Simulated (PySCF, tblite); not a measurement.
# Si2H6O: metal-cation adducts, NMR shifts

Aim: compute the metal-cation adducts, NMR shifts of Si2H6O (`[SiH3]O[SiH3]`).

Programs: tblite 0.8.0 and PySCF 2.14.0, with routines of our own; each step states its level. All values are computed. Atoms count from 0.

## 1. The system as given

9 atoms, charge 0, multiplicity 1; geometry from: start built from the parent or by distance geometry.

## 2. Optimising the geometry with GFN2-xTB

Job settings and geometry (Å):

```
{"job": {"kind": "relax", "xc": "GFN2-xTB", "basis": "xTB"}, "charge": 0, "multiplicity": 1}
Si     1.374800    -0.220300     0.046400
O      0.107100     0.474600    -0.961100
Si    -1.333800     0.239100    -0.081500
H      1.908600    -1.324700    -0.748000
H      2.315700     0.851800     0.299900
H      0.814300    -0.673200     1.343400
H     -1.133800    -0.629700     1.050900
H     -2.308600    -0.255500    -1.044600
H     -1.717100     1.550000     0.471400
```

Command:

```
$ OMP_NUM_THREADS=1 python redox_run.py task.json out
```

One launch serves the whole session: the jobs run in the order shown.

Log:

```text
step      E/eV     max force
  0    -290.10215    3.485
  1    -290.32585    2.423
  2    -290.48950    1.764
  3    -290.54579    0.966
  4    -290.66607    0.664
  5    -290.70250    0.784
  6    -290.77743    0.738
  7    -290.81524    0.568
  8    -290.84791    0.476
  9    -290.88302    0.596
 10    -290.92868    0.616
 11    -290.97719    0.679
 12    -291.01739    0.545
 13    -291.03683    0.328
 14    -291.04837    0.283
 15    -291.05911    0.307
 16    -291.06720    0.206
 17    -291.07122    0.094
 18    -291.07311    0.108
 19    -291.07494    0.115
 20    -291.07752    0.136
 21    -291.07991    0.114
 22    -291.08247    0.081
 23    -291.08360    0.073
 24    -291.08387    0.060
 25    -291.08436    0.045
 26    -291.08473    0.065
 27    -291.08521    0.074
 28    -291.08558    0.057
 29    -291.08582    0.035
 30    -291.08594    0.030
 31    -291.08605    0.029
 32    -291.08622    0.041
 33    -291.08645    0.045
 34    -291.08669    0.035
 35    -291.08684    0.031
 36    -291.08691    0.020
 37    -291.08694    0.013
 38    -291.08696    0.013
 39    -291.08698    0.013
 40    -291.08700    0.017
 41    -291.08703    0.013
 42    -291.08705    0.006
```

The steps of the relaxation: (not every step is listed)

```csv
step,energy from step 0 (eV),largest force (eV/Å)
0,0.0000,3.4851
1,-0.2237,2.4227
2,-0.3874,1.7635
3,-0.4436,0.9661
4,-0.5639,0.6642
5,-0.6003,0.7838
6,-0.6753,0.7382
7,-0.7131,0.5683
8,-0.7458,0.4758
10,-0.8265,0.6158
12,-0.9152,0.5451
14,-0.9462,0.2826
16,-0.9651,0.2056
18,-0.9710,0.1081
20,-0.9754,0.1365
22,-0.9803,0.0808
24,-0.9817,0.0595
26,-0.9826,0.0654
28,-0.9834,0.0566
30,-0.9838,0.0305
32,-0.9841,0.0414
34,-0.9845,0.0347
36,-0.9848,0.0195
37,-0.9848,0.0127
38,-0.9848,0.0128
39,-0.9848,0.0134
40,-0.9848,0.0172
41,-0.9849,0.0127
42,-0.9849,0.0062
```

Distances of close pairs at the start and the end, largest changes first:

```csv
bond,before (Å),after (Å),change (Å)
Si0–O1,1.762,1.616,-0.146
O1–Si2,1.705,1.616,-0.088
Si0–H5,1.484,1.462,-0.022
Si2–H6,1.441,1.462,+0.020
Si0–H4,1.449,1.461,+0.013
Si2–H8,1.473,1.462,-0.012
Si2–H7,1.457,1.461,+0.005
Si0–H3,1.461,1.461,+0.000
```

The final coordinates are the input of the step that follows.

## 3. Harmonic vibrations with GFN2-xTB

Job settings and geometry (Å):

```
{"job": {"kind": "ir", "xc": "GFN2-xTB", "basis": "xTB"}, "charge": 0, "multiplicity": 1}
Si     1.593766    -0.273795     0.105131
O      0.000896    -0.016050     0.014773
Si    -1.588408     0.274792    -0.023244
H      1.929314    -1.187331    -0.985142
H      2.239637     1.028047    -0.049453
H      1.855450    -0.864025     1.416317
H     -2.192471    -0.554360     1.017935
H     -2.045317    -0.096841    -1.360750
H     -1.765744     1.701550     0.241315
```

Log:

```text
mode    cm-1     km/mol
  1     -33.3      0.04
  2      14.2      3.41
  3      24.3      3.36
  4     546.7      0.05
  5     588.6      3.76
  6     591.0      2.37
  7     612.2    115.73
  8     613.2    120.56
  9     770.3      3.99
 10     771.2      2.04
 11     783.7    433.40
 12     784.5    432.75
 13     799.2    939.75
 14     839.9      0.27
 15    1135.2    611.56
 16    2252.9     27.99
 17    2254.6      2.76
 18    2263.3    782.49
 19    2264.2    785.07
 20    2277.6    146.44
 21    2283.9      2.55
ZPE 134.604  H(298)-E 155.052  G(298)-E 56.887 kJ/mol  S 329.25 J/(mol K)
```

The strongest bands and the atoms that carry them (share of the mass-weighted mode):

```csv
cm⁻¹,km/mol,atoms
613,120.6,"H8 25 %, H4 24 %, H6 18 %, H5 18 %"
784,433.4,"H5 26 %, H7 25 %, H3 24 %, H6 16 %"
784,432.8,"H8 32 %, H4 27 %, H6 15 %"
799,939.8,"H3 15 %, H4 15 %, H7 15 %, H5 15 %"
1135,611.6,O1 79 %
2263,782.5,"H4 37 %, H8 20 %, H5 20 %, H6 14 %"
2264,785.1,"H3 31 %, H7 27 %, H5 15 %, H6 15 %"
2278,146.4,"H7 25 %, H6 20 %, H8 17 %, H4 14 %"
```

## 4. Optimising the geometry at PBE0-D3(BJ)/def2-SVP

Settings changed since step 3:

```diff
@@ -1,2 +1,2 @@
-{"job": {"kind": "ir", "xc": "GFN2-xTB", "basis": "xTB"}, "charge": 0, "multiplicity": 1}
+{"job": {"xc": "PBE0", "basis": "def2-SVP", "d3": "d3bj", "grid": 1, "kind": "geom"}, "charge": 0, "multiplicity": 1}
 Si     1.593766    -0.273795     0.105131
```

Log:

```text
step   0  E = -657.29389571  max force = 0.011364
step   1  E = -657.30023789  max force = 0.000485
step   2  E = -657.30026979  max force = 0.000112
step   3  E = -657.30027838  max force = 0.000169
optimisation converged
```

It took 5 s on 1 thread of AMD EPYC 9R45, shared host.

Along the way:

```csv
step,energy from step 0 (eV),largest force component (eV/Å)
0,0.0000,0.5844
1,-0.1726,0.0249
2,-0.1734,0.0058
3,-0.1737,0.0087
```

Close pairs (by a distance rule), those that changed most:

```csv
bond,before (Å),after (Å),change (Å)
Si0–H5,1.462,1.493,+0.032
Si0–H4,1.461,1.493,+0.032
Si2–H6,1.462,1.493,+0.032
Si2–H8,1.462,1.493,+0.031
Si2–H7,1.461,1.493,+0.031
Si0–H3,1.461,1.493,+0.031
O1–Si2,1.616,1.645,+0.029
Si0–O1,1.616,1.645,+0.029
```

The final coordinates are the input of the step that follows.

```csv
at the end point,value
point group (found at 0.08 Å tolerance),C2
"rotational constants (GHz, main isotopes)","42.256, 2.728, 2.728"
dipole moment (D),0.05
```

## 5. Harmonic vibrations (Si₂H₆O): PBE0-D3(BJ)/def2-SVP

Job settings and geometry (Å):

```
{"job": {"xc": "PBE0", "basis": "def2-SVP", "d3": "d3bj", "grid": 2, "kind": "hessian"}, "charge": 0, "multiplicity": 1}
Si     1.622339    -0.279288     0.104046
O      0.000887    -0.022829    -0.000497
Si    -1.616254     0.278560    -0.025922
H      2.054931    -1.199877    -0.988528
H      2.350239     1.017503    -0.030491
H      1.956146    -0.893825     1.423436
H     -2.298799    -0.522358     1.033499
H     -2.174307    -0.095744    -1.358987
H     -1.867849     1.729738     0.220476
```

Log:

```text
coarse grid: 8056 points
cycle   1  E = -657.1259654815  dE = -3.382e-02  |g| = 6.845e-01  |ddm| = 2.646e+00
cycle   2  E = -656.9411209259  dE =  1.848e-01  |g| = 1.179e+00  |ddm| = 1.465e+00
cycle   3  E = -657.2127984323  dE = -2.717e-01  |g| = 4.655e-02  |ddm| = 1.037e+00
cycle   4  E = -657.2133642505  dE = -5.658e-04  |g| = 1.174e-02  |ddm| = 7.842e-02
cycle   5  E = -657.2134125454  dE = -4.829e-05  |g| = 5.539e-04  |ddm| = 2.010e-02
cycle   6  E = -657.2134126803  dE = -1.350e-07  |g| = 1.506e-04  |ddm| = 1.264e-03
final grid: 67296 points
cycle   7  E = -657.3002790626  dE = -1.245e-06  |g| = 5.255e-03  |ddm| = 9.595e-03
cycle   8  E = -657.3002706949  dE =  8.368e-06  |g| = 8.478e-03  |ddm| = 9.757e-03
cycle   9  E = -657.3002841101  dE = -1.342e-05  |g| = 1.019e-04  |ddm| = 6.151e-03
cycle  10  E = -657.3002841138  dE = -3.619e-09  |g| = 1.552e-05  |ddm| = 1.616e-04
cycle  11  E = -657.3002841138  dE = -8.390e-11  |g| = 3.067e-06  |ddm| = 2.904e-05
converged SCF energy = -657.3002841138

mode    cm-1
  1     -66.9
  2     -65.6
  3      52.4
  4     560.4
  5     719.8
  6     722.4
  7     744.5
  8     745.1
  9     949.1
 10     949.3
 11     954.3
 12     954.4
 13     961.7
 14    1029.3
 15    1182.8
 16    2234.3
 17    2236.0
 18    2237.9
 19    2239.6
 20    2240.7
 21    2246.4
ZPE 144.107  H(298)-E 162.657  G(298)-E 69.353 kJ/mol  S 312.94 J/(mol K)
```

It took 36 s on 1 thread of AMD EPYC 9R45, shared host; peak memory 1.3 GiB.

Zero-point energy 144.11 kJ/mol (xTB gave 134.60). The log holds an imaginary mode, so this geometry is no minimum and the value is not that of one.

## 6. Optimising the geometry at PBE0-D3(BJ)/def2-SVP

Job settings and geometry (Å):

```
{"job": {"xc": "PBE0", "basis": "def2-SVP", "d3": "d3bj", "grid": 1, "kind": "geom"}, "charge": 0, "multiplicity": 1}
Si     1.619988    -0.263738     0.131405
O     -0.005675    -0.089559    -0.123341
Si    -1.610966     0.292873     0.001696
H      2.182222    -1.180039    -0.911695
H      2.299906     1.064888     0.039031
H      1.874788    -0.843027     1.488064
H     -2.242596    -0.491589     1.106979
H     -2.293554    -0.037022    -1.290275
H     -1.777775     1.752295     0.290764
```

Log:

```text
step   0  E = -657.30039134  max force = 0.003172
step   1  E = -657.29960605  max force = 0.008591
step   2  E = -657.30025401  max force = 0.003108
step   3  E = -657.30038713  max force = 0.000850
step   4  E = -657.30039596  max force = 0.000737
step   5  E = -657.30042479  max force = 0.001418
step   6  E = -657.30048053  max force = 0.002840
step   7  E = -657.30065594  max force = 0.003984
step   8  E = -657.30064376  max force = 0.002668
step   9  E = -657.30085109  max force = 0.001699
step  10  E = -657.30088041  max force = 0.000414
step  11  E = -657.30088785  max force = 0.000191
optimisation converged
```

It took 14 s on 1 thread of AMD EPYC 9R45, shared host; peak memory 0.47 GiB.

The steps of the relaxation: (the energy doesn't fall at every step)

```csv
step,energy from step 0 (eV),largest force component (eV/Å)
0,0.0000,0.1631
1,0.0214,0.4418
2,0.0037,0.1598
3,0.0001,0.0437
4,-0.0001,0.0379
5,-0.0009,0.0729
6,-0.0024,0.1460
7,-0.0072,0.2049
8,-0.0069,0.1372
9,-0.0125,0.0874
10,-0.0133,0.0213
11,-0.0135,0.0098
```

Close pairs (by a distance rule), those that changed most:

```csv
bond,before (Å),after (Å),change (Å)
Si2–H7,1.498,1.490,-0.008
Si0–H3,1.498,1.490,-0.008
Si2–H8,1.497,1.495,-0.002
Si0–H5,1.497,1.495,-0.002
Si0–O1,1.655,1.656,+0.001
Si0–H4,1.495,1.494,-0.001
O1–Si2,1.655,1.656,+0.001
Si2–H6,1.495,1.495,-0.001
```

The next job starts from the end point, and lists it.

```csv
at the end point,value
point group (found at 0.08 Å tolerance),C1
"rotational constants (GHz, main isotopes)","34.525, 2.917, 2.872"
dipole moment (D),0.41
```

## 7. Harmonic vibrations (Si₂H₆O): PBE0-D3(BJ)/def2-SVP

Job settings and geometry (Å):

```
{"job": {"xc": "PBE0", "basis": "def2-SVP", "d3": "d3bj", "grid": 2, "kind": "hessian"}, "charge": 0, "multiplicity": 1}
Si     1.560216    -0.294933     0.115661
O     -0.011506    -0.173963    -0.391602
Si    -1.552375     0.310394    -0.026762
H      2.305118    -1.150686    -0.849851
H      2.190763     1.058680     0.169740
H      1.621295    -0.910556     1.476713
H     -2.031470    -0.377008     1.211074
H     -2.441367    -0.044570    -1.168148
H     -1.594414     1.787792     0.195741
```

Log:

```text
coarse grid: 8056 points
cycle   1  E = -657.1252440523  dE = -4.372e-02  |g| = 6.862e-01  |ddm| = 2.635e+00
cycle   2  E = -656.9251165919  dE =  2.001e-01  |g| = 1.209e+00  |ddm| = 1.497e+00
cycle   3  E = -657.2134153239  dE = -2.883e-01  |g| = 4.785e-02  |ddm| = 1.066e+00
cycle   4  E = -657.2140135079  dE = -5.982e-04  |g| = 1.250e-02  |ddm| = 7.994e-02
cycle   5  E = -657.2140668736  dE = -5.337e-05  |g| = 7.119e-04  |ddm| = 2.075e-02
cycle   6  E = -657.2140670845  dE = -2.109e-07  |g| = 1.963e-04  |ddm| = 1.517e-03
final grid: 67296 points
cycle   7  E = -657.3008626876  dE = -1.370e-06  |g| = 5.303e-03  |ddm| = 9.834e-03
cycle   8  E = -657.3008536915  dE =  8.996e-06  |g| = 8.681e-03  |ddm| = 9.952e-03
cycle   9  E = -657.3008678549  dE = -1.416e-05  |g| = 1.126e-04  |ddm| = 6.315e-03
cycle  10  E = -657.3008678592  dE = -4.292e-09  |g| = 1.492e-05  |ddm| = 1.654e-04
cycle  11  E = -657.3008678592  dE = -8.185e-11  |g| = 2.993e-06  |ddm| = 2.712e-05
converged SCF energy = -657.3008678592

mode    cm-1
  1      38.3
  2      69.9
  3      90.7
  4     600.3
  5     705.6
  6     718.9
  7     748.6
  8     754.1
  9     946.2
 10     948.6
 11     951.5
 12     955.0
 13     957.2
 14    1023.4
 15    1122.3
 16    2226.0
 17    2228.8
 18    2232.9
 19    2237.4
 20    2256.6
 21    2261.1
ZPE 143.990  H(298)-E 162.435  G(298)-E 67.329 kJ/mol  S 318.99 J/(mol K)
```

Run time: 38 s. Hardware: 1 thread of AMD EPYC 9R45, shared host; peak memory 1.2 GiB.

Zero-point energy 143.99 kJ/mol (xTB gave 134.60).

## 8. Single point (Si₂H₆O): wB97X-D3(BJ)/def2-TZVP

Geometry: PBE0-D3(BJ)/def2-SVP.

Settings changed since step 7:

```diff
@@ -1,2 +1,2 @@
-{"job": {"xc": "PBE0", "basis": "def2-SVP", "d3": "d3bj", "grid": 2, "kind": "hessian"}, "charge": 0, "multiplicity": 1}
+{"job": {"kind": "sp", "xc": "wB97X", "basis": "def2-TZVP", "d3": "d3bj", "grid": 2}, "charge": 0, "multiplicity": 1}
 Si     1.560216    -0.294933     0.115661
```

Log:

```text
coarse grid: 8056 points
cycle   1  E = -657.9120391010  dE = -1.448e-01  |g| = 7.105e-01  |ddm| = 2.080e+00
cycle   2  E = -657.8859138596  dE =  2.613e-02  |g| = 8.439e-01  |ddm| = 6.674e-01
cycle   3  E = -658.0054167796  dE = -1.195e-01  |g| = 4.379e-02  |ddm| = 3.747e-01
cycle   4  E = -658.0059734284  dE = -5.566e-04  |g| = 1.522e-02  |ddm| = 5.298e-02
cycle   5  E = -658.0060147847  dE = -4.136e-05  |g| = 1.754e-03  |ddm| = 1.235e-02
cycle   6  E = -658.0060164536  dE = -1.669e-06  |g| = 3.465e-04  |ddm| = 3.767e-03
final grid: 67296 points
cycle   7  E = -658.0092860973  dE = -1.003e-05  |g| = 3.412e-03  |ddm| = 7.437e-03
cycle   8  E = -658.0092856061  dE =  4.913e-07  |g| = 3.749e-03  |ddm| = 2.951e-03
cycle   9  E = -658.0092877948  dE = -2.189e-06  |g| = 1.929e-04  |ddm| = 1.515e-03
cycle  10  E = -658.0092878036  dE = -8.863e-09  |g| = 3.799e-05  |ddm| = 1.914e-04
converged SCF energy = -658.0092878036
```

Run time: 2.5 s. Hardware: 1 thread of AMD EPYC 9R45, shared host; peak memory 0.59 GiB.

## 9. Optimising the geometry with GFN2-xTB

This step treats AgH6OSi2+, `[SiH3]O[SiH3].[Ag+]`.

Job settings and geometry (Å):

```
{"job": {"kind": "relax", "xc": "GFN2-xTB", "basis": "xTB"}, "charge": 1, "multiplicity": 1}
Si     1.576500    -0.301100     0.110400
O     -0.022200    -0.165300    -0.414600
Si    -1.534900     0.302800    -0.023600
H      2.302600    -1.136100    -0.870500
H      2.187500     1.054800     0.181100
H      1.610300    -0.912300     1.467900
H     -2.031000    -0.371200     1.200100
H     -2.429900    -0.035600    -1.163100
H     -1.585400     1.781000     0.194500
Ag     0.198500    -0.062400    -2.588000
```

Log:

```text
step      E/eV     max force
  0    -384.86490    2.367
  1    -384.98068    0.928
  2    -385.03068    0.513
  3    -385.04966    0.404
  4    -385.08756    0.614
  5    -385.11407    0.675
  6    -385.13922    0.541
  7    -385.15865    0.317
  8    -385.17185    0.320
  9    -385.18486    0.315
 10    -385.19589    0.315
 11    -385.20224    0.260
 12    -385.20709    0.200
 13    -385.21102    0.199
 14    -385.21501    0.211
 15    -385.21960    0.195
 16    -385.22356    0.146
 17    -385.22671    0.135
 18    -385.22945    0.161
 19    -385.23241    0.195
 20    -385.23582    0.189
 21    -385.23919    0.194
 22    -385.24250    0.224
 23    -385.24716    0.254
 24    -385.25391    0.359
 25    -385.25965    0.279
 26    -385.26185    0.111
 27    -385.26248    0.067
 28    -385.26294    0.059
 29    -385.26366    0.099
 30    -385.26459    0.116
 31    -385.26532    0.078
 32    -385.26571    0.047
 33    -385.26598    0.057
 34    -385.26640    0.064
 35    -385.26714    0.098
 36    -385.26823    0.101
 37    -385.26940    0.082
 38    -385.27035    0.070
 39    -385.27113    0.080
 40    -385.27200    0.085
 41    -385.27330    0.101
 42    -385.27533    0.131
 43    -385.27831    0.166
 44    -385.28208    0.218
 45    -385.28624    0.202
 46    -385.28953    0.119
 47    -385.29088    0.075
 48    -385.29151    0.070
 49    -385.29213    0.065
 50    -385.29303    0.109
 51    -385.29434    0.113
 52    -385.29679    0.148
 53    -385.30160    0.159
 54    -385.30752    0.173
 55    -385.31183    0.196
 56    -385.31897    0.294
 57    -385.34143    0.699
 58    -385.30481    1.225
 59    -385.37007    1.128
 60    -385.38862    0.723
 61    -385.45880    0.745
 62    -385.51725    1.413
 63    -385.59678    0.891
 64    -385.65877    0.504
 65    -385.69813    0.690
 66    -385.72557    0.443
 67    -385.76535    0.515
 68    -385.78530    0.537
 69    -385.80736    0.544
 70    -385.82284    0.431
 71    -385.83783    0.714
 72    -385.85102    0.283
 73    -385.85776    0.187
 74    -385.86387    0.281
 75    -385.87047    0.224
 76    -385.87683    0.166
 77    -385.87972    0.164
 78    -385.88369    0.181
 79    -385.88739    0.208
 80    -385.89308    0.255
 81    -385.90090    0.307
 82    -385.90838    0.372
 83    -385.91497    0.236
 84    -385.91681    0.260
 85    -385.92130    0.101
 86    -385.92272    0.102
 87    -385.92442    0.077
 88    -385.92567    0.071
 89    -385.92675    0.067
 90    -385.92789    0.079
 91    -385.92894    0.075
 92    -385.92962    0.056
 93    -385.93008    0.048
 94    -385.93062    0.043
 95    -385.93126    0.065
 96    -385.93182    0.062
 97    -385.93217    0.038
 98    -385.93241    0.042
 99    -385.93266    0.060
100    -385.93306    0.073
101    -385.93354    0.075
102    -385.93386    0.049
103    -385.93399    0.031
104    -385.93406    0.023
105    -385.93413    0.025
106    -385.93423    0.028
107    -385.93429    0.021
108    -385.93432    0.010
```

Along the way: (not every step is listed)

```csv
step,energy from step 0 (eV),largest force (eV/Å)
0,0.0000,2.3668
1,-0.1158,0.9276
2,-0.1658,0.5127
3,-0.1848,0.4044
4,-0.2227,0.6137
5,-0.2492,0.6751
6,-0.2743,0.5406
7,-0.2938,0.3166
8,-0.3070,0.3198
17,-0.3618,0.1354
26,-0.3970,0.1113
35,-0.4022,0.0976
44,-0.4172,0.2178
53,-0.4367,0.1591
62,-0.6524,1.4134
71,-0.9729,0.7144
80,-1.0282,0.2549
89,-1.0619,0.0674
98,-1.0675,0.0422
103,-1.0691,0.0307
104,-1.0692,0.0227
105,-1.0692,0.0245
106,-1.0693,0.0284
107,-1.0694,0.0207
108,-1.0694,0.0099
```

Close pairs (by a distance rule), those that changed most:

```csv
bond,before (Å),after (Å),change (Å)
Si0–Ag9,3.039,5.480,+2.441
O1–Ag9,2.187,4.593,+2.406
H7–Ag9,2.990,1.570,-1.420
Si2–H7,1.488,2.505,+1.017
Si2–Ag9,3.117,4.071,+0.954
O1–Si2,1.631,1.556,-0.075
Si2–H8,1.495,1.447,-0.048
Si0–O1,1.688,1.726,+0.038
```

The final coordinates are the input of the step that follows.

## 10. Infrared spectrum with GFN2-xTB

Job settings and geometry (Å):

```
{"job": {"kind": "ir", "xc": "GFN2-xTB", "basis": "xTB"}, "charge": 1, "multiplicity": 1}
Si     1.889624    -0.191345     0.530333
O      0.202484     0.173624     0.517663
Si    -1.319049     0.438760     0.327374
H      2.072831    -0.673699    -0.833054
H      2.474874     1.106117     0.836243
H      1.967995    -1.194631     1.582332
H     -2.194219    -0.642009     0.726948
H     -1.456664    -0.152452    -2.103294
H     -1.680527     1.824345     0.118355
Ag    -1.685483    -0.533973    -3.608644
```

Log:

```text
mode    cm-1     km/mol
  1      15.4      0.23
  2      39.6      0.02
  3      76.6     22.57
  4     106.9      9.66
  5     136.8     43.17
  6     171.4    124.78
  7     293.4    248.66
  8     377.9    163.30
  9     436.6    127.82
 10     515.9     83.93
 11     565.5     40.83
 12     569.1     56.53
 13     617.3    208.50
 14     724.8    147.40
 15     726.3    198.06
 16     727.1    192.41
 17     774.4    329.44
 18    1176.0    638.12
 19    1309.9    216.46
 20    2315.0    173.14
 21    2333.5    194.21
 22    2335.8     63.15
 23    2409.6    160.98
 24    2412.3     30.36
ZPE 126.606  H(298)-E 154.171  G(298)-E 31.201 kJ/mol  S 412.44 J/(mol K)
```

Which atoms move in the most intense modes:

```csv
cm⁻¹,km/mol,atoms
293,248.7,H7 90 %
617,208.5,"H6 45 %, H8 44 %"
726,198.1,"H5 46 %, H3 45 %"
727,192.4,"H4 59 %, H3 19 %, H5 12 %"
774,329.4,"H4 31 %, H5 31 %, H3 28 %"
1176,638.1,"O1 69 %, Si2 27 %"
1310,216.5,H7 97 %
2334,194.2,"H4 53 %, H5 42 %"
```

(Continued in part 2 of 4.)
